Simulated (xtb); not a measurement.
**C3H4NSe− (SMILES N=C/C=C\[Se-]) at GFN1-xTB**

What is the vertical singlet–triplet gap of C3H4NSe− at GFN1-xTB? 

Program for the calculation: xtb 6.7.1.

1 further run of the same task is left out (set aside as unsound or not needed).

## 1. Starting point

C3H4NSe− has 9 atoms, charge -1, and is taken as a singlet. SMILES: `N=C/C=C\[Se-]`. Geometry: a GFN2-xTB relaxation, a rough one for these elements and not checked as a minimum. This is one conformer, not always the lowest.

Bond lengths: N1–C2 1.278 Å, C2–C3 1.426 Å, C3–C4 1.351 Å, C4–Se5 1.842 Å, N1–H6 1.026 Å, C2–H7 1.086 Å, C3–H8 1.090 Å, C4–H9 1.087 Å. Angles: N1–C2–C3 128.0°, C2–C3–C4 125.5°, C3–C4–Se5 128.5°, N1–C2–H7 115.9°, C3–C2–H7 116.1°, C2–N1–H6 112.2°, C2–C3–H8 116.7°, C4–C3–H8 117.8°, C3–C4–H9 118.3°, Se5–C4–H9 113.2°.

## 2. Energy and gradient at GFN1-xTB

input.inp reads:

```
$chrg -1
$spin 0
$end
```

mol.coord reads:

```
$coord
      2.662472931508      1.797715359618     -2.551867261433  n
      1.336981233173      0.141861740176     -1.395827304694  c
     -0.464740345829      0.537532596150      0.569034330647  c
     -1.816272470162     -1.290229408849      1.731442664427  c
     -1.752569802500     -4.724031852646      1.162786279005  se
      2.310908283282      3.593559890372     -1.913234317616  h
      1.622310980730     -1.803705791433     -1.981472327976  h
     -0.764526498240      2.484177271649      1.171686889052  h
     -3.134545414701     -0.736917599559      3.207469945850  h
$end
```

Command:

```bash
xtb --gfn 1 --input input.inp --grad -- mol.coord > out.txt
```

What it wrote:

```text
* xtb version 6.7.1
[...]
          :  # basis functions                  34          :
[...]
          :  # electrons                        28          :
[...]
          :  Hamiltonian                  GFN1-xTB          :
[...]
          :  net charge                         -1          :
          :  unpaired electrons                  0          :
[...]
   *** convergence criteria satisfied after 11 iterations ***
[...]
         ::                     SUMMARY                     ::
         :::::::::::::::::::::::::::::::::::::::::::::::::::::
         :: total energy             -15.191856339241 Eh    ::
         :: gradient norm              0.063816636575 Eh/a0 ::
         :: HOMO-LUMO gap              1.679377008880 eV    ::
         ::.................................................::
         :: SCC energy               -15.369608213098 Eh    ::
         :: -> electrostatic           0.133815057505 Eh    ::
         :: repulsion energy           0.181117610527 Eh    ::
         :: dispersion energy         -0.003365736671 Eh    ::
         :: halogen bond corr.         0.000000000000 Eh    ::
         :: add. restraining           0.000000000000 Eh    ::
         :: total charge              -1.000000000000 e     ::
         :::::::::::::::::::::::::::::::::::::::::::::::::::::
[...]
        14        2.0000           -0.1281458              -3.4870 (HOMO)
        15                         -0.0664299              -1.8076 (LUMO)
[...]
     #   Z sym  total        # sym  WBO       # sym  WBO       # sym  WBO
 ---------------------------------------------------------------------------
     1   7 n    2.928 --     2 c    1.668     6 h    0.980     5 se   0.111
     2   6 c    3.973 --     1 n    1.668     3 c    1.243     7 h    0.969
     3   6 c    3.952 --     4 c    1.534     2 c    1.243     8 h    0.966
                             5 se   0.115
     4   6 c    3.980 --     3 c    1.534     5 se   1.380     9 h    0.994
     5  34 se   1.752 --     4 c    1.380     3 c    0.115     1 n    0.111
     6   1 h    1.005 --     1 n    0.980
     7   1 h    1.054 --     2 c    0.969
     8   1 h    1.007 --     3 c    0.966
     9   1 h    1.028 --     4 c    0.994
 ---------------------------------------------------------------------------
[...]
          | TOTAL ENERGY              -15.191856339241 Eh   |
          | GRADIENT NORM               0.063816636575 Eh/α |
          | HOMO-LUMO GAP               1.679377008880 eV   |
           -------------------------------------------------
[...]
```

Standard error:

```text
normal termination of xtb
```

It took 0.091 s on 1 thread of AMD EPYC, shared host.

## 3. The triplet at the same level

coord reads:

```
$coord
      2.662472931508      1.797715359618     -2.551867261433  n
      1.336981233173      0.141861740176     -1.395827304694  c
     -0.464740345829      0.537532596150      0.569034330647  c
     -1.816272470162     -1.290229408849      1.731442664427  c
     -1.752569802500     -4.724031852646      1.162786279005  se
      2.310908283282      3.593559890372     -1.913234317616  h
      1.622310980730     -1.803705791433     -1.981472327976  h
     -0.764526498240      2.484177271649      1.171686889052  h
     -3.134545414701     -0.736917599559      3.207469945850  h
$end
```

Command:

```bash
xtb --gfn 1 --json --chrg -1 -u 2 --grad -- coord | tee xtb.out
```

What it wrote:

```text
* xtb version 6.7.1
[...]
          :  # basis functions                  34          :
[...]
          :  # electrons                        28          :
[...]
          :  Hamiltonian                  GFN1-xTB          :
[...]
          :  net charge                         -1          :
          :  unpaired electrons                  2          :
[...]
   *** convergence criteria satisfied after 14 iterations ***
[...]
         ::                     SUMMARY                     ::
         :::::::::::::::::::::::::::::::::::::::::::::::::::::
         :: total energy             -15.108493354302 Eh    ::
         :: gradient norm              0.135069335601 Eh/a0 ::
         :: HOMO-LUMO gap              2.789363515492 eV    ::
         ::.................................................::
         :: SCC energy               -15.286245228159 Eh    ::
         :: -> electrostatic           0.134381559730 Eh    ::
         :: repulsion energy           0.181117610527 Eh    ::
         :: dispersion energy         -0.003365736671 Eh    ::
         :: halogen bond corr.         0.000000000000 Eh    ::
         :: add. restraining           0.000000000000 Eh    ::
         :: total charge              -1.000000000000 e     ::
         :::::::::::::::::::::::::::::::::::::::::::::::::::::
[...]
        15        1.0000           -0.0560232              -1.5245 (HOMO)
        16                          0.0464840               1.2649 (LUMO)
[...]
     #   Z sym  total        # sym  WBO       # sym  WBO       # sym  WBO
 ---------------------------------------------------------------------------
     1   7 n    2.715 --     2 c    1.487     6 h    0.982     3 c    0.114
     2   6 c    3.925 --     1 n    1.487     3 c    1.307     7 h    0.968
                             4 c    0.112
     3   6 c    3.824 --     4 c    1.396     2 c    1.307     8 h    0.966
                             1 n    0.114
     4   6 c    3.773 --     3 c    1.396     5 se   1.202     9 h    0.983
                             2 c    0.112
     5  34 se   1.345 --     4 c    1.202
     6   1 h    1.006 --     1 n    0.982
     7   1 h    1.032 --     2 c    0.968
     8   1 h    1.009 --     3 c    0.966
     9   1 h    1.006 --     4 c    0.983
 ---------------------------------------------------------------------------
[...]
          | TOTAL ENERGY              -15.108493354302 Eh   |
          | GRADIENT NORM               0.135069335601 Eh/α |
          | HOMO-LUMO GAP               2.789363515492 eV   |
           -------------------------------------------------
[...]
```

Standard error:

```text
normal termination of xtb
```

Wall time 0.086 s (1 thread of AMD EPYC, shared host).

## 4. What came out

Level: GFN1-xTB.

| quantity | value |
| --- | --- |
| singlet: total energy | -15.19186 Eh |
| singlet: HOMO energy | -3.49 eV |
| singlet: LUMO energy | -1.81 eV |
| singlet: HOMO–LUMO gap | 1.68 eV |
| singlet: dispersion energy | -8.84 kJ/mol |
| singlet: largest force on an atom | 2.156 eV/Å |
| triplet: total energy | -15.10849 Eh |
| triplet: HOMO energy (partly filled) | -1.52 eV |
| triplet: LUMO energy | 1.26 eV |
| triplet: dispersion energy | -8.84 kJ/mol |
| triplet: largest force on an atom | 3.817 eV/Å |
| vertical energy of the triplet above the singlet | 2.268 eV |

**Reading.** The method runs without spin polarisation, so open shells lack the exchange term that lowers high spin: such gaps come out too high and can have the wrong sign. The largest force (singlet) is 2.16 eV/Å: the shape isn't a stationary point for this species at this level. At this shape the triplet lies 2.27 eV (219 kJ/mol) above the singlet. Mulliken charges (singlet) run from -0.58 on N1 to +0.16 on C2.
